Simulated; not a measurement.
# CCSD/def2-SVP (core potential) run of C3H8Te (SMILES CC(C)[TeH])

Aim: the vertical ionisation energy of C3H8Te at CCSD/def2-SVP (core potential), from 2 runs. 

Program for the calculation: unnamed code.

27 further runs of the same task are left out: 27 set aside as unsound or not needed. Runs told in other sessions of the task aren't counted.

### 1 Starting point

C3H8Te has 12 atoms, charge 0, and is taken as a singlet. SMILES: `CC(C)[TeH]`. Geometry: relaxed at PBE0-D4/def2-TZVP. This is one conformer, not always the lowest.

Bond lengths: C1–C2 1.516 Å, C2–C3 1.513 Å, C2–Te4 2.171 Å, C1–H5 1.092 Å, C1–H6 1.094 Å, C1–H7 1.095 Å, C2–H8 1.091 Å, C3–H9 1.093 Å, C3–H10 1.091 Å, C3–H11 1.097 Å, Te4–H12 1.659 Å. Some angles: C1–C2–C3 112.6°, C1–C2–Te4 107.5°, C3–C2–Te4 111.6°, C1–C2–H8 109.7°, C3–C2–H8 110.4°, Te4–C2–H8 104.6°, C2–C1–H5 112.2°, C2–C1–H6 111.3°, C2–C1–H7 109.8°, C2–C3–H9 111.1°.

### 2 A single-point energy at CCSD/def2-SVP (core potential)

input.yaml

```yaml
crystal:
  periodic: [false, false, false]
  atoms:
    - {symbol: C, position_ang: [-0.017800, 0.784000, -1.235700]}
    - {symbol: C, position_ang: [0.062100, -0.336600, -0.217200]}
    - {symbol: C, position_ang: [0.596700, 0.130200, 1.119500]}
    - {symbol: Te, position_ang: [-1.924600, -1.192400, -0.030700]}
    - {symbol: H, position_ang: [-0.376900, 0.434100, -2.206000]}
    - {symbol: H, position_ang: [-0.680400, 1.584100, -0.893700]}
    - {symbol: H, position_ang: [0.975100, 1.220700, -1.384500]}
    - {symbol: H, position_ang: [0.676400, -1.148500, -0.609900]}
    - {symbol: H, position_ang: [-0.039800, 0.908700, 1.546900]}
    - {symbol: H, position_ang: [0.661300, -0.685200, 1.841800]}
    - {symbol: H, position_ang: [1.603100, 0.546700, 0.991900]}
    - {symbol: H, position_ang: [-1.458300, -2.300900, 1.111600]}
basis:
  gaussian:
    orbitals: def2-SVP
correlation:
  method: ccsd
  frozen_orbitals: {C: 1, H: 0, Te: 4}
accuracy: high
scf:
  omitted_lower_state_checks: [cluster_reference, increment]
```

On the command line:

```
$ dft run input.yaml --threads 1 --pin off --max-ram 2610MiB --events-out events.jsonl --progress --plain --runs-dir runs
```

The program printed (excerpt; [...] marks lines left out):

```text
Warning: RAYON_NUM_THREADS=1 ignored (pool sized by the plan → 1); use --threads N
Functional definition: HF
  name "HF"
[...]
2778 factors; integrals over basis functions are off by at most 3.3e-9 eV
[...]
mean field -10480.61108835 eV, -385.1553534836 hartree, gradient 9.7e-9 eV, S^2 0.000000; 0 other end points of the search recorded, 0 dependent functions left out
7 core orbitals not correlated: weight in the atoms' cores, before any rotation towards them, 1.000 or more for the frozen orbitals, at most 0.000 for the correlated occupied ones
reference -10480.61108835 eV, -385.1553534836 hartree; 18, 18 occupied and 83, 83 virtual orbitals, 2778 factors
second order -15.36400914 eV of doubles, -0.00000000 eV of singles
cycle   1  -16.32802703 eV  change   -9.6e-1 eV  update   8.7e-2
[...]
cycle  20  -16.85721066 eV  change  -9.6e-10 eV  update   3.7e-9
Total energy: -10497.46829901 eV, -385.7748445492 hartree
Checks for a lower state left out: cluster_reference, increment
```

Wall time 59 s (1 thread of Arm Neoverse V1, shared host); peak memory 1 GiB.

### 3 The doublet cation, same level

job.yaml

```yaml
crystal:
  periodic: [false, false, false]
  atoms:
    - {symbol: C, position_ang: [-0.017800, 0.784000, -1.235700]}
    - {symbol: C, position_ang: [0.062100, -0.336600, -0.217200]}
    - {symbol: C, position_ang: [0.596700, 0.130200, 1.119500]}
    - {symbol: Te, position_ang: [-1.924600, -1.192400, -0.030700]}
    - {symbol: H, position_ang: [-0.376900, 0.434100, -2.206000]}
    - {symbol: H, position_ang: [-0.680400, 1.584100, -0.893700]}
    - {symbol: H, position_ang: [0.975100, 1.220700, -1.384500]}
    - {symbol: H, position_ang: [0.676400, -1.148500, -0.609900]}
    - {symbol: H, position_ang: [-0.039800, 0.908700, 1.546900]}
    - {symbol: H, position_ang: [0.661300, -0.685200, 1.841800]}
    - {symbol: H, position_ang: [1.603100, 0.546700, 0.991900]}
    - {symbol: H, position_ang: [-1.458300, -2.300900, 1.111600]}
basis:
  gaussian: {orbitals: def2-SVP}
total_charge: 1
magnetization: {spin_polarized: true, initial_magnetization: 1}
correlation: {method: ccsd, frozen_orbitals: {C: 1, H: 0, Te: 4}}
accuracy: high
scf: {omitted_lower_state_checks: [cluster_reference, increment]}
```

On the command line:

```
$ dft run job.yaml --threads 1 --pin off --max-ram 2610MiB --events-out events.jsonl --progress --plain --runs-dir runs
```

The program printed (excerpt; [...] marks lines left out):

```text
Warning: RAYON_NUM_THREADS=1 ignored (pool sized by the plan → 1); use --threads N
[... 2 set-up lines as earlier in the session ...]
[...]
2778 factors; integrals over basis functions are off by at most 3.3e-9 eV
[...]
mean field -10473.42362622 eV, -384.8912191222 hartree, gradient 1.1e-8 eV, S^2 0.765823; 0 other end points of the search recorded, 0 dependent functions left out
7 core orbitals not correlated: weight in the atoms' cores, before any rotation towards them, 1.000 or more for the frozen orbitals, at most 0.000 for the correlated occupied ones
reference -10473.42362622 eV, -384.8912191222 hartree; 18, 17 occupied and 83, 84 virtual orbitals, 2778 factors
second order -14.62158998 eV of doubles, -0.00000000 eV of singles
cycle   1  -15.64505586 eV  change    -1.0e0 eV  update   8.9e-2
[...]
cycle  24  -16.19259120 eV  change  -4.4e-11 eV  update   3.5e-9
Total energy: -10489.61621743 eV, -385.4862858732 hartree
Checks for a lower state left out: cluster_reference, increment
```

Wall time 4 min (1 thread of Arm Neoverse V1, shared host); peak memory 2 GiB.

### 4 Outcome

At CCSD/def2-SVP (core potential), 7 core orbitals frozen:

```
                                                   quantity          value
                               singlet C3H8Te: total energy  -385.77484 Eh
singlet C3H8Te: correlation energy (7 core orbitals frozen)     -619.5 mEh
                              singlet C3H8Te: T1 diagnostic          0.008
                               doublet cation: total energy  -385.48629 Eh
doublet cation: correlation energy (7 core orbitals frozen)     -595.1 mEh
          doublet cation: ⟨S²⟩ of the reference determinant          0.766
                              doublet cation: T1 diagnostic          0.010
         vertical ionisation energy (to the doublet cation)       7.852 eV
```

What this shows: Removing an electron at fixed nuclei costs 7.85 eV (181 kcal/mol).
